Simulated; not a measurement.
# Ga on a two-dimensional sheet of InAs of the honeycomb type: a line through an energy map

How does the energy of Ga on a two-dimensional sheet of InAs of the honeycomb type (2 atoms of substrate and one adsorbate in a 1 × 1 cell) vary with position of Ga3 along the long diagonal of the hexagonal surface cell, from above In1, at height of Ga3 above the plane of In1 = 3.19 Å?

Method: DFT PBE+D3(BJ), scalar-relativistic, plane waves, PAW.

14 further runs of the same task are left out: 14 set aside as unsound or not needed. Runs told in other sessions of the task aren't counted.

**1. The system as given**

The structure is trigonal, space group P3m1 (No. 156). Conventional cell: a = 4.335 Å, b = 4.335 Å, c = 17.670 Å, α = 90.00°, β = 90.00°, γ = 120.00°. Around In (site symmetry 3m) lie 3 As at 2.59 Å. As (site symmetry 3m) has 3 In at 2.59 Å in its first shell of neighbours. Ga (site symmetry 3m) has 1 In at 3.19 Å in its first shell of neighbours.

As a file:

```
In As Ga
1.0
     4.33535    0.00000    0.00000
    -2.16768    3.75453    0.00000
     0.00000    0.00000   17.66953
In As Ga
1 1 1
Direct
  0.33333 0.66667 0.26427
  0.66667 0.33333 0.22638
  0.33333 0.66667 0.44481
```

This is the geometry of the first run shown, built on a cell relaxed beforehand with the same method.

**2. What is varied**

Atoms count from 1 in the order of the input.

Ga is moved along a line over the surface and along the normal, above a rigid substrate.

First coordinate, position of Ga3 along the long diagonal of the hexagonal surface cell, from above In1: 9 values from 0.00 to 6.67 Å, periodic. Second coordinate, height of Ga3 above the plane of In1: 8 values from 0.39 to 4.39 Å.

Nothing else is relaxed. Points are written as (first, second).

**3. The run at (0.00 Å, 3.19 Å)**

The cell repeats along c, and a dipole correction in the vacuum removes the field between the copies.

Contents of input.yaml:

```yaml
crystal:
  lattice:
    - [4.3353547912, 0.0, 0.0]
    - [-2.1676773956, 3.7545273836, 0.0]
    - [0.0, 0.0, 17.6695326066]
  atoms:
    - { symbol: In, position: [0.3333333333, 0.6666666667, 0.2642702957] }
    - { symbol: As, position: [0.6666666667, 0.3333333333, 0.2263783706] }
    - { symbol: Ga, position: [0.3333333333, 0.6666666667, 0.4448070462], spin: 1.0 }
basis:
  ecutwfc: 420
kpoints:
  mp_grid: { grid: [6, 6, 1] }
hamiltonian:
  xc: pbe
  pseudopotentials: { kind: paw, paw: { folder: soft_1 } }
  dispersion: d3bj
scf:
  occupations: { method: gaussian, width: 0.05 }
output:
  forces: true
  eigenvalues: true
  populations: true
magnetization:
  spin_polarized: true
efield:
  axis: 3
  dipole_correction: true
  ramp_width: 0.04
```

Started as:

```sh
$ dft run input.yaml --threads 1 --pin off --max-ram 3072MiB --backend cpu --events-out ev --progress --plain --runs-dir out
```

The program printed (excerpt; [...] marks lines left out):

```text
Warning: RAYON_NUM_THREADS=1 ignored (pool sized by the plan → 1); use --threads N
[...]
Pseudopotentials: kind: paw
Pseudopotential: In, paw, valence charge 13, recommended cutoff 420 eV (normal), <dir>
Pseudopotential: As, paw, valence charge 15, recommended cutoff 420 eV (normal), <dir>
Pseudopotential: Ga, paw, valence charge 13, recommended cutoff 420 eV (normal), <dir>
Functional definition: PBE
[...]
Crystal: 3 atoms, lattice volume = 287.611 Å³
Basis set: ecut = 420 eV, 5633 PW (Γ), exchange–correlation on 60×60×240 points (8 copies of the dense FFT grid, shifted against one another)
Bands: 26, of which v1, the nominal top of the filled ones, is band 21 counted from 1 (20 counted from 0)
Symmetry: 6 space group operations
k-points: 7 of 36 (time reversal used)
[...]
Starting moments: Σ|m| = 1 μB on 1 of 3 sites
[...]
SCF iter   1: F=—  HF=-14236.378357 eV  |F-HF|=—  |Δ(HF+E_count)|=         —  Δρ=2.92e-2 (↑2.92e-2 ↓2.74e-2)  dr2=6.04e0  dr2_m=1.93e0  M=0.597 μB ∫|m|=0.598 μB  β_m=0.30  ethr=3.10e-3  p=-0.000 e·Å  D=-4.19e-6 V/Å  ΔV_dip=0.00 eV  dr2_dipole=1.89e0  V_vac-E_F(+/−)=4.47/4.47 eV  ⟨swp⟩=6.9 [...]
spin=Collinear: LDOS preconditioning applied to the charge; magnetization (m = ρ↑ − ρ↓) channel mixes plain (no charge-response kernel on spin).
[...]
spin=Collinear: Resta preconditioning applied to the charge; magnetization (m = ρ↑ − ρ↓) channel mixes plain (no charge-response kernel on spin).
[...]
this state was not tested for a lower state beside it, because the mixer in use, unlike msr1, does not test its closes by its own steps (another_mixer; see scf.mixing.algorithm and scf.lower_state_search)
SCF converged after 18 iterations
Magnetization: 0.0941 μB (20.5470 up, 20.4530 down)
Absolute magnetization: 0.1110 μB (∫|ρ↑−ρ↓|, with the PAW one-centre terms)
Spin contamination: 0.0011 ħ² per cell (⟨S²⟩ above its minimum at these occupations)
Per-site moments (μB) at R_I (Å): [(0.007476265384688409, 1.0687949268159305), (-0.0009732146947048416, 1.0687949268159305), (0.02825243322151107, 1.3158749998553607)]
Free energy (F): -14235.864789 eV
[...]
E sigma→0 (E₀):  -14235.863059 eV
Entropy (-TS):   -0.003461 eV (-1.154 meV/atom)
Fermi energy:    -0.632362 eV
Dipole field:    D = 0.065054 V/Å  (p = 0.103398 e·Å, saw-weighted, corrected)
Work function:   Φ+ = 3.3751 eV   Φ− = 4.5246 eV
Levels:          The Fermi level and band energies are counted from a zero that moves with the ramp; work functions are not
[...]
--- Forces (eV/Å), atoms counted from 1 ---
  atom   1  In     0.00000000    -0.00000000     0.27302788
  atom   2  As     0.00000000     0.00000000     0.09393630
  atom   3  Ga    -0.00000000     0.00000000    -0.36697127
[...]
--- Band table (eV; the first three rows and the last of 14) ---
[... band rows left out ...]
[...]
--- Löwdin populations: 3 sites ---
  site symbol       q [e]    m [muB]
     0     In     12.8013     0.0318
     1     As     15.1678    -0.0039
     2     Ga     12.9661     0.0648
  spilling = 0.001581 (of n_electrons = 41.000000)
```

Wall time 18 s (1 thread of Arm Neoverse V2, shared host); peak memory 0.47 GiB.

This gives work function 3.38 eV (top face), 4.52 eV (bottom face); dipole along +c 0.103 e·Å per cell.

**4. The run at (0.83 Å, 3.19 Å)**

Changes to input.yaml since step 3:

```diff
@@ -8,3 +8,3 @@
     - { symbol: As, position: [0.6666666667, 0.3333333333, 0.2263783706] }
-    - { symbol: Ga, position: [0.3333333333, 0.6666666667, 0.4448070462], spin: 1.0 }
+    - { symbol: Ga, position: [0.4444444444, 0.5555555556, 0.4448070462], spin: 1.0 }
 basis:
```

Started as:

```sh
$ dft run input.yaml --threads 1 --pin off --max-ram 3072MiB --backend cpu --events-out ev --progress --plain --runs-dir out
```

The program printed (excerpt; [...] marks lines left out):

```text
Warning: RAYON_NUM_THREADS=1 ignored (pool sized by the plan → 1); use --threads N
[...]
Pseudopotentials: kind: paw
Pseudopotential: In, paw, valence charge 13, recommended cutoff 420 eV (normal), <dir>
Pseudopotential: As, paw, valence charge 15, recommended cutoff 420 eV (normal), <dir>
Pseudopotential: Ga, paw, valence charge 13, recommended cutoff 420 eV (normal), <dir>
Functional definition: PBE
[...]
Crystal: 3 atoms, lattice volume = 287.611 Å³
Basis set: ecut = 420 eV, 5633 PW (Γ), exchange–correlation on 60×60×240 points (8 copies of the dense FFT grid, shifted against one another)
Bands: 26, of which v1, the nominal top of the filled ones, is band 21 counted from 1 (20 counted from 0)
Symmetry: 2 space group operations
k-points: 13 of 36 (time reversal used)
[...]
Starting moments: Σ|m| = 1 μB on 1 of 3 sites
[...]
WARN: the starting moments were not kept: the SCF closed with an absolute magnetisation of 3.0e-5 μB, where they sum to 1 μB in size (1 site). That is at most 0.1 of that sum. Measured as dr2_m measures the in/out step, that magnetisation stands 4.1e-11 eV from none, at or under the [...]
Spin contamination: 0.0000 ħ² per cell (⟨S²⟩ above its minimum at these occupations)
Per-site moments (μB) at R_I (Å): [(1.416000202858061e-6, 1.0687949267162615), (-1.6471259872076514e-6, 1.0687949267162615), (-2.2248759593422824e-6, 1.360138437601584)]
Free energy (F): -14235.962342 eV
[...]
E sigma→0 (E₀):  -14235.961278 eV
Entropy (-TS):   -0.002128 eV (-0.709 meV/atom)
Fermi energy:    -0.628446 eV
Dipole field:    D = 0.077800 V/Å  (p = 0.123658 e·Å, saw-weighted, corrected)
Work function:   Φ+ = 3.2345 eV   Φ− = 4.6092 eV
Levels:          The Fermi level and band energies are counted from a zero that moves with the ramp; work functions are not
[...]
--- Forces (eV/Å), atoms counted from 1 ---
  atom   1  In    -0.05451657     0.03147516     0.42273473
  atom   2  As    -0.12102627     0.06987455     0.05014678
  atom   3  Ga     0.17554316    -0.10134989    -0.47289141
[...]
--- Band table (eV; the first three rows and the last of 26) ---
[... band rows left out ...]
[...]
--- Löwdin populations: 3 sites ---
  site symbol       q [e]    m [muB]
     0     In     12.7951     0.0000
     1     As     15.1837    -0.0000
     2     Ga     12.9572    -0.0000
  spilling = 0.001560 (of n_electrons = 41.000000)
```

It took 32 s on 1 thread of Arm Neoverse V2, shared host; peak memory 0.52 GiB.

This gives work function 3.23 eV (top face), 4.61 eV (bottom face); dipole along +c 0.124 e·Å per cell.

**5. Point (1.67 Å, 3.19 Å)**

Changes to input.yaml since step 4:

```diff
@@ -8,3 +8,3 @@
     - { symbol: As, position: [0.6666666667, 0.3333333333, 0.2263783706] }
-    - { symbol: Ga, position: [0.4444444444, 0.5555555556, 0.4448070462], spin: 1.0 }
+    - { symbol: Ga, position: [0.5555555556, 0.4444444444, 0.4448070462], spin: 1.0 }
 basis:
```

Started as:

```sh
$ dft run input.yaml --threads 1 --pin off --max-ram 3072MiB --backend cpu --events-out ev --progress --plain --runs-dir out
```

The program printed (excerpt; [...] marks lines left out):

```text
Warning: RAYON_NUM_THREADS=1 ignored (pool sized by the plan → 1); use --threads N
[...]
Pseudopotentials: kind: paw
Pseudopotential: In, paw, valence charge 13, recommended cutoff 420 eV (normal), <dir>
Pseudopotential: As, paw, valence charge 15, recommended cutoff 420 eV (normal), <dir>
Pseudopotential: Ga, paw, valence charge 13, recommended cutoff 420 eV (normal), <dir>
Functional definition: PBE
[...]
Crystal: 3 atoms, lattice volume = 287.611 Å³
Basis set: ecut = 420 eV, 5633 PW (Γ), exchange–correlation on 60×60×240 points (8 copies of the dense FFT grid, shifted against one another)
Bands: 26, of which v1, the nominal top of the filled ones, is band 21 counted from 1 (20 counted from 0)
Symmetry: 2 space group operations
k-points: 13 of 36 (time reversal used)
[...]
Starting moments: Σ|m| = 1 μB on 1 of 3 sites
[...]
WARN: the starting moments were not kept: the SCF closed with an absolute magnetisation of 3.3e-5 μB, where they sum to 1 μB in size (1 site). That is at most 0.1 of that sum. Measured as dr2_m measures the in/out step, that magnetisation stands 5.5e-11 eV from none, at or under the [...]
Absolute magnetization: 0.0000 μB (∫|ρ↑−ρ↓|, with the PAW one-centre terms)
Spin contamination: 0.0000 ħ² per cell (⟨S²⟩ above its minimum at these occupations)
Per-site moments (μB) at R_I (Å): [(1.1368612038420812e-6, 1.0687949267162615), (2.945411099802113e-6, 1.0687949267162615), (9.158858566420422e-6, 1.4850337479190476)]
Free energy (F): -14236.112252 eV
[...]
E sigma→0 (E₀):  -14236.111054 eV
Entropy (-TS):   -0.002397 eV (-0.799 meV/atom)
Fermi energy:    -0.583794 eV
Dipole field:    D = 0.082626 V/Å  (p = 0.131329 e·Å, saw-weighted, corrected)
Work function:   Φ+ = 3.1233 eV   Φ− = 4.5833 eV
Levels:          The Fermi level and band energies are counted from a zero that moves with the ramp; work functions are not
[...]
--- Forces (eV/Å), atoms counted from 1 ---
  atom   1  In    -0.00870500     0.00502584     0.59893191
  atom   2  As    -0.10724882     0.06192013     0.07334636
  atom   3  Ga     0.11595768    -0.06694820    -0.67228841
[...]
--- Band table (eV; the first three rows and the last of 26) ---
[... band rows left out ...]
[...]
--- Löwdin populations: 3 sites ---
  site symbol       q [e]    m [muB]
     0     In     12.7757     0.0000
     1     As     15.2006     0.0000
     2     Ga     12.9607     0.0000
  spilling = 0.001538 (of n_electrons = 41.000000)
```

Wall time 35 s (1 thread of Arm Neoverse V2, shared host); peak memory 0.52 GiB.

From the log: work function 3.12 eV (top face), 4.58 eV (bottom face); dipole along +c 0.131 e·Å per cell.

**6. The run at (2.50 Å, 3.19 Å)**

Changes to input.yaml since step 5:

```diff
@@ -8,3 +8,3 @@
     - { symbol: As, position: [0.6666666667, 0.3333333333, 0.2263783706] }
-    - { symbol: Ga, position: [0.5555555556, 0.4444444444, 0.4448070462], spin: 1.0 }
+    - { symbol: Ga, position: [0.6666666667, 0.3333333333, 0.4448070462], spin: 1.0 }
 basis:
```

Started as:

```sh
$ dft run input.yaml --threads 1 --pin off --max-ram 3072MiB --backend cpu --events-out ev --progress --plain --runs-dir out
```

The program printed (excerpt; [...] marks lines left out):

```text
[...]
WARN: the starting moments were not kept: the SCF closed with an absolute magnetisation of 1.3e-5 μB, where they sum to 1 μB in size (1 site). That is at most 0.1 of that sum. Measured as dr2_m measures the in/out step, that magnetisation stands 6.9e-12 eV from none, at or under the [...]
this state was not tested for a lower state beside it, because the mixer in use, unlike msr1, does not test its closes by its own steps (another_mixer; see scf.mixing.algorithm and scf.lower_state_search)
SCF converged after 18 iterations
Magnetization: -0.0000 μB (20.5000 up, 20.5000 down)
Absolute magnetization: 0.0000 μB (∫|ρ↑−ρ↓|, with the PAW one-centre terms)
Spin contamination: 0.0000 ħ² per cell (⟨S²⟩ above its minimum at these occupations)
Per-site moments (μB) at R_I (Å): [(-3.488142878022759e-7, 1.0687949268159305), (-3.716782266329439e-7, 1.0687949268159305), (-3.7854503314482493e-6, 1.5920571998638948)]
Free energy (F): -14236.169570 eV
[...]
E sigma→0 (E₀):  -14236.168112 eV
Entropy (-TS):   -0.002915 eV (-0.972 meV/atom)
Fermi energy:    -0.570748 eV
Dipole field:    D = 0.083730 V/Å  (p = 0.133083 e·Å, saw-weighted, corrected)
Work function:   Φ+ = 3.0949 eV   Φ− = 4.5744 eV
Levels:          The Fermi level and band energies are counted from a zero that moves with the ramp; work functions are not
[...]
--- Forces (eV/Å), atoms counted from 1 ---
  atom   1  In     0.00000000    -0.00000000     0.60881383
  atom   2  As     0.00000000     0.00000000     0.12558022
  atom   3  Ga    -0.00000000     0.00000000    -0.73440722
[...]
--- Band table (eV; the first three rows and the last of 14) ---
  k-point 0 ↑: bands = ["-35.8796", "-35.8796", "-35.8720", "-35.8694", "-35.8694", "-16.1739", "-16.1573", "-16.1573", "-16.1207", "-16.1207", "-15.3198", "-15.2480", "-15.2480", "-15.1553", "-15.1553", "-11.8115", "-6.6524", "-3.6416", "-1.3999", "-1.3999", "-0.5574", "0.0014", [...]
--- Löwdin populations: 3 sites ---
  site symbol       q [e]    m [muB]
     0     In     12.7683    -0.0000
     1     As     15.2052    -0.0000
     2     Ga     12.9637    -0.0000
  spilling = 0.001530 (of n_electrons = 41.000000)
```

Wall time 19 s (1 thread of Arm Neoverse V2, shared host); peak memory 0.47 GiB.

From the log: work function 3.09 eV (top face), 4.57 eV (bottom face); dipole along +c 0.133 e·Å per cell.

**7. Point (3.34 Å, 3.19 Å)**

Changes to input.yaml since step 6:

```diff
@@ -8,3 +8,3 @@
     - { symbol: As, position: [0.6666666667, 0.3333333333, 0.2263783706] }
-    - { symbol: Ga, position: [0.6666666667, 0.3333333333, 0.4448070462], spin: 1.0 }
+    - { symbol: Ga, position: [0.7777777778, 0.2222222222, 0.4448070462], spin: 1.0 }
 basis:
```

Started as:

```sh
$ dft run input.yaml --threads 1 --pin off --max-ram 3072MiB --backend cpu --events-out ev --progress --plain --runs-dir out
```

The program printed (excerpt; [...] marks lines left out):

```text
[...]
WARN: the starting moments were not kept: the SCF closed with an absolute magnetisation of 8.0e-5 μB, where they sum to 1 μB in size (1 site). That is at most 0.1 of that sum. Measured as dr2_m measures the in/out step, that magnetisation stands 3.3e-10 eV from none, at or under the [...]
this state was not tested for a lower state beside it, because the mixer in use, unlike msr1, does not test its closes by its own steps (another_mixer; see scf.mixing.algorithm and scf.lower_state_search)
SCF converged after 17 iterations
Magnetization: 0.0001 μB (20.5000 up, 20.5000 down)
Absolute magnetization: 0.0001 μB (∫|ρ↑−ρ↓|, with the PAW one-centre terms)
Spin contamination: 0.0000 ħ² per cell (⟨S²⟩ above its minimum at these occupations)
Per-site moments (μB) at R_I (Å): [(4.4402685667044147e-7, 1.0687949267162615), (3.5410931217584466e-6, 1.0687949267162615), (3.609946535296478e-5, 1.60021057824586)]
Free energy (F): -14236.113688 eV
[...]
E sigma→0 (E₀):  -14236.112330 eV
Entropy (-TS):   -0.002716 eV (-0.905 meV/atom)
Fermi energy:    -0.573814 eV
Dipole field:    D = 0.083923 V/Å  (p = 0.133390 e·Å, saw-weighted, corrected)
Work function:   Φ+ = 3.0975 eV   Φ− = 4.5804 eV
Levels:          The Fermi level and band energies are counted from a zero that moves with the ramp; work functions are not
[...]
--- Forces (eV/Å), atoms counted from 1 ---
  atom   1  In    -0.01820154     0.01050866     0.60221789
  atom   2  As     0.12847320    -0.07417404     0.07714545
  atom   3  Ga    -0.11027210     0.06366563    -0.67937060
[...]
--- Band table (eV; the first three rows and the last of 26) ---
  k-point 0 ↑: bands = ["-35.8914", "-35.8864", "-35.8807", "-35.8727", "-35.8694", "-16.1901", "-16.1794", "-16.1608", "-16.1280", "-16.1258", "-15.3273", "-15.2557", "-15.2545", "-15.1625", "-15.1623", "-11.8156", "-6.6656", "-3.6486", "-1.4071", "-1.4026", "-0.5543", "-0.0213", [...]
--- Löwdin populations: 3 sites ---
  site symbol       q [e]    m [muB]
     0     In     12.7734     0.0000
     1     As     15.2035     0.0000
     2     Ga     12.9606     0.0001
  spilling = 0.001526 (of n_electrons = 41.000000)
```

Run time: 32 s. Hardware: 1 thread of Arm Neoverse V2, shared host; peak memory 0.52 GiB.

This gives work function 3.10 eV (top face), 4.58 eV (bottom face); dipole along +c 0.133 e·Å per cell.

**8. Point (4.17 Å, 3.19 Å)**

Changes to input.yaml since step 7:

```diff
@@ -8,3 +8,3 @@
     - { symbol: As, position: [0.6666666667, 0.3333333333, 0.2263783706] }
-    - { symbol: Ga, position: [0.7777777778, 0.2222222222, 0.4448070462], spin: 1.0 }
+    - { symbol: Ga, position: [0.8888888889, 0.1111111111, 0.4448070462], spin: 1.0 }
 basis:
```

Started as:

```sh
$ dft run input.yaml --threads 1 --pin off --max-ram 3072MiB --backend cpu --events-out ev --progress --plain --runs-dir out
```

The program printed (excerpt; [...] marks lines left out):

```text
Warning: RAYON_NUM_THREADS=1 ignored (pool sized by the plan → 1); use --threads N
[...]
Pseudopotentials: kind: paw
Pseudopotential: In, paw, valence charge 13, recommended cutoff 420 eV (normal), <dir>
Pseudopotential: As, paw, valence charge 15, recommended cutoff 420 eV (normal), <dir>
Pseudopotential: Ga, paw, valence charge 13, recommended cutoff 420 eV (normal), <dir>
Functional definition: PBE
[...]
Crystal: 3 atoms, lattice volume = 287.611 Å³
Basis set: ecut = 420 eV, 5633 PW (Γ), exchange–correlation on 60×60×240 points (8 copies of the dense FFT grid, shifted against one another)
Bands: 26, of which v1, the nominal top of the filled ones, is band 21 counted from 1 (20 counted from 0)
Symmetry: 2 space group operations
k-points: 13 of 36 (time reversal used)
[...]
Starting moments: Σ|m| = 1 μB on 1 of 3 sites
[...]
Per-site moments (μB) at R_I (Å): [(0.0001256322547486464, 1.0687949267162615), (0.008836362662695078, 1.0687949267162615), (0.11103547307538582, 1.6002105782791696)]
Free energy (F): -14235.997133 eV
[...]
E sigma→0 (E₀):  -14235.996019 eV
Entropy (-TS):   -0.002228 eV (-0.743 meV/atom)
Fermi energy:    -0.508868 eV
Dipole field:    D = 0.091574 V/Å  (p = 0.145552 e·Å, saw-weighted, corrected)
Work function:   Φ+ = 2.9701 eV   Φ− = 4.5882 eV
Levels:          The Fermi level and band energies are counted from a zero that moves with the ramp; work functions are not
[...]
--- Forces (eV/Å), atoms counted from 1 ---
  atom   1  In    -0.06450732     0.03724332     0.52756538
  atom   2  As     0.16000119    -0.09237673     0.04965167
  atom   3  Ga    -0.09549487     0.05513399    -0.57720600
[...]
--- Band table (eV; the first three rows and the last of 26) ---
[... band rows left out ...]
[...]
--- Löwdin populations: 3 sites ---
  site symbol       q [e]    m [muB]
     0     In     12.7837    -0.0012
     1     As     15.2072     0.0191
     2     Ga     12.9467     0.1986
  spilling = 0.001522 (of n_electrons = 41.000000)
```

It took 38 s on 1 thread of Arm Neoverse V2, shared host; peak memory 0.52 GiB.

This gives work function 2.97 eV (top face), 4.59 eV (bottom face); dipole along +c 0.146 e·Å per cell.

[end of part 1 of 2]
